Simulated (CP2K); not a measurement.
# C2H6FNOSi (SMILES C=C[Si](N)(O)F): MNDOD

What is the vertical electron affinity of C2H6FNOSi at MNDOD? 

Program for the calculation: CP2K 2026.2.

2 further runs of the same task are left out: 2 that didn't finish.

## Step 1: The molecule

C2H6FNOSi: 12 atoms, total charge 0, spin state singlet. SMILES: `C=C[Si](N)(O)F`. Geometry: relaxed at PBE0-D4/def2-TZVP. This is one conformer, not always the lowest.

Bond lengths: C1–C2 1.331 Å, C2–Si3 1.847 Å, Si3–N4 1.700 Å, Si3–O5 1.636 Å, Si3–F6 1.596 Å, C1–H7 1.087 Å, C1–H8 1.086 Å, C2–H9 1.089 Å, N4–H10 1.008 Å, N4–H11 1.007 Å, O5–H12 0.958 Å. Some angles: C1–C2–Si3 123.4°, C2–Si3–N4 109.3°, C2–Si3–O5 114.8°, C2–Si3–F6 106.9°, N4–Si3–O5 109.2°, N4–Si3–F6 114.1°, O5–Si3–F6 102.7°, C1–C2–H9 118.2°, Si3–C2–H9 118.5°, C2–C1–H7 122.3°.

## Step 2: A single-point energy at MNDOD

Contents of molecule.inp:

```
&GLOBAL
 PROJECT_NAME molecule
 RUN_TYPE ENERGY
 PRINT_LEVEL MEDIUM
&END GLOBAL
&FORCE_EVAL
 METHOD QUICKSTEP
 &DFT
  # Quickstep
  &QS
   METHOD MNDOD
   EPS_DEFAULT 1.0E-10
   &SE
    &COULOMB
     CUTOFF [angstrom] 50
     RC_RANGE [angstrom] 0
    &END COULOMB
    &EXCHANGE
     CUTOFF [angstrom] 50
     RC_RANGE [angstrom] 0
    &END EXCHANGE
   &END SE
  &END QS
  &POISSON
   PERIODIC NONE
   POISSON_SOLVER ANALYTIC
  &END POISSON
  # SCF settings
  &SCF
   SCF_GUESS ATOMIC
   EPS_SCF 1.0E-06
   MAX_SCF 150
   ADDED_MOS 2
   &DIAGONALIZATION
    ALGORITHM STANDARD
   &END DIAGONALIZATION
   &MIXING
    METHOD DIRECT_P_MIXING
    ALPHA 0.4
   &END MIXING
  &END SCF
  # extra output
  &PRINT
   &MOMENTS
    PERIODIC F
    REFERENCE COM
    MAX_MOMENT 1
   &END MOMENTS
   &MO ON
    ENERGIES T
    OCCUPATION_NUMBERS T
    NDIGITS 6
    &EACH
     QS_SCF 0
    &END EACH
    ADD_LAST NUMERIC
   &END MO
   &HIRSHFELD OFF
   &END HIRSHFELD
  &END PRINT
 &END DFT
 # atoms, cell and kinds
 &SUBSYS
  &CELL
   ABC 15.6 16.7 15.5
   PERIODIC NONE
  &END CELL
  &COORD
   C      7.245600     9.680750     6.663050
   C      6.765300     8.903150     7.630850
   Si     7.347600     7.176050     7.930150
   N      8.884900     6.973150     7.233950
   O      6.346700     6.008750     7.372050
   F      7.311900     6.942250     9.508150
   H      6.882300    10.691250     6.497050
   H      8.026500     9.334150     5.991850
   H      5.979500     9.303750     8.269450
   H      9.254900     6.045450     7.101050
   H      9.620500     7.637650     7.411650
   H      6.157000     6.016650     6.433250
  &END COORD
 &END SUBSYS
&END FORCE_EVAL
```

Command:

```console
$ OMP_NUM_THREADS=1 cp2k.psmp molecule.inp > molecule.out
```

The program printed:

```text
CP2K| version string:                                       CP2K version 2026.2
[...]
 GLOBAL| Method name                                                        CP2K
[...]
 GLOBAL| Run type                                                         ENERGY
[...]
                             - Atoms:                                         12
[...]
                             - Spherical basis functions:                     35
[...]
 Number of electrons:                                                         36
[...]
     1 P_Mix/Diag. 0.40E+00    0.0     0.79627660       -43.0617158253 -4.31E+01
[...]
    16 DIIS/Diag.  0.32E-06    0.0     0.00000072       -52.9122684210 -3.26E-11
  *** SCF run converged in    16 steps ***
  Core-core repulsion energy [eV]:                           3048.85082283676002
  Core Hamiltonian energy [eV]:                             -2388.53548073226420
  Two-electron integral energy [eV]:                        -4200.26277765917530
  Electronic energy [eV]:                                   -4488.66686956185185
  Total energy [eV]:                                        -1439.81604672509184
  Atomic reference energy [eV]:                              1432.74855347398147
  Heat of formation [kcal/mol]:                              -162.98027908175217
[...]
 SE_DIPOLE| Moment [Debye]         -1.23650816      -0.64725346       2.41449593
 SE_DIPOLE| Derivative [a.u.]       0.00000000       0.00000000       0.00000000
 ENERGY| Total FORCE_EVAL ( QS ) energy [hartree]            -52.912268421004370
[...]
```

Run time: 1.1 s. Hardware: 1 thread of Intel Xeon Platinum 8488C (Sapphire Rapids), shared host; peak memory 0.19 GiB.

## Step 3: The doublet anion at the same level

Contents of job.inp:

```
&GLOBAL
    PROJECT job
    RUN_TYPE ENERGY
    PRINT_LEVEL MEDIUM
&END GLOBAL

&FORCE_EVAL
    METHOD Quickstep
    &DFT
        CHARGE -1
        MULTIPLICITY 2
        UKS T
        &QS
            METHOD MNDOD
            EPS_DEFAULT 1.0E-10
            &SE
                &COULOMB
                    CUTOFF [angstrom] 50
                    RC_RANGE [angstrom] 0
                &END COULOMB
                &EXCHANGE
                    CUTOFF [angstrom] 50
                    RC_RANGE [angstrom] 0
                &END EXCHANGE
            &END SE
        &END QS
        &POISSON
            PERIODIC NONE
            POISSON_SOLVER ANALYTIC
        &END POISSON
        &SCF
            SCF_GUESS ATOMIC
            EPS_SCF 1.0E-06
            MAX_SCF 150
            &DIAGONALIZATION
                ALGORITHM STANDARD
            &END DIAGONALIZATION
            &MIXING
                METHOD DIRECT_P_MIXING
                ALPHA 0.4
            &END MIXING
        &END SCF
        &PRINT
            &MOMENTS
                PERIODIC F
                REFERENCE COM
                MAX_MOMENT 1
            &END MOMENTS
            &MO ON
                ENERGIES T
                OCCUPATION_NUMBERS T
                NDIGITS 6
                &EACH
                    QS_SCF 0
                &END EACH
                ADD_LAST NUMERIC
            &END MO
            &HIRSHFELD OFF
            &END HIRSHFELD
        &END PRINT
    &END DFT
    &SUBSYS
        &CELL
            ABC 15.6 16.7 15.5
            PERIODIC NONE
        &END CELL
        &COORD
            C      7.245600     9.680750     6.663050
            C      6.765300     8.903150     7.630850
            Si     7.347600     7.176050     7.930150
            N      8.884900     6.973150     7.233950
            O      6.346700     6.008750     7.372050
            F      7.311900     6.942250     9.508150
            H      6.882300    10.691250     6.497050
            H      8.026500     9.334150     5.991850
            H      5.979500     9.303750     8.269450
            H      9.254900     6.045450     7.101050
            H      9.620500     7.637650     7.411650
            H      6.157000     6.016650     6.433250
        &END COORD
    &END SUBSYS
&END FORCE_EVAL
```

Command:

```console
$ OMP_NUM_THREADS=1 cp2k.psmp job.inp > job.out
```

The program printed:

```text
CP2K| version string:                                       CP2K version 2026.2
[...]
 GLOBAL| Method name                                                        CP2K
[...]
 GLOBAL| Run type                                                         ENERGY
[...]
                             - Atoms:                                         12
[...]
                             - Spherical basis functions:                     35
[...]
 Number of electrons:                                                         19
[...]
     1 P_Mix/Diag. 0.40E+00    0.0     0.40906073       -43.2304283156 -4.32E+01
[...]
    18 DIIS/Diag.  0.24E-06    0.0     0.00000085       -52.9021830749 -1.06E-11
  *** SCF run converged in    18 steps ***
  Core-core repulsion energy [eV]:                           3048.85082283676002
  Core Hamiltonian energy [eV]:                             -2418.94458056884650
  Two-electron integral energy [eV]:                        -4138.89570553566136
  Electronic energy [eV]:                                   -4488.39243333667764
  Total energy [eV]:                                        -1439.54161049991717
  Atomic reference energy [eV]:                              1432.74855347398147
  Heat of formation [kcal/mol]:                              -156.65162888288731
[...]
 SE_DIPOLE| Moment [Debye]         -2.38591136       6.25749117      -0.43721698
 SE_DIPOLE| Derivative [a.u.]       0.00000000       0.00000000       0.00000000
 ENERGY| Total FORCE_EVAL ( QS ) energy [hartree]            -52.902183074863160
[...]
```

It took 1.2 s on 1 thread of Intel Xeon Platinum 8488C (Sapphire Rapids), shared host; peak memory 0.19 GiB.

## Step 4: Summary of results

At MNDOD:

| quantity | value |
| --- | --- |
| singlet C2H6FNOSi: total energy | -52.91227 Eh |
| singlet C2H6FNOSi: dipole moment | 2.79 D |
| singlet C2H6FNOSi: HOMO energy | -10.69 eV |
| singlet C2H6FNOSi: LUMO energy | 0.74 eV |
| singlet C2H6FNOSi: HOMO–LUMO gap | 11.43 eV |
| singlet C2H6FNOSi: heat of formation | -163.0 kcal/mol |
| doublet anion: total energy | -52.90218 Eh |
| doublet anion: HOMO energy (highest over α and β) | -0.19 eV |
| doublet anion: heat of formation | -156.7 kcal/mol |
| vertical electron affinity (to the doublet anion) | -0.274 eV |

The anion lies 0.27 eV (26.5 kJ/mol) above the neutral: the electron isn't bound at this level.
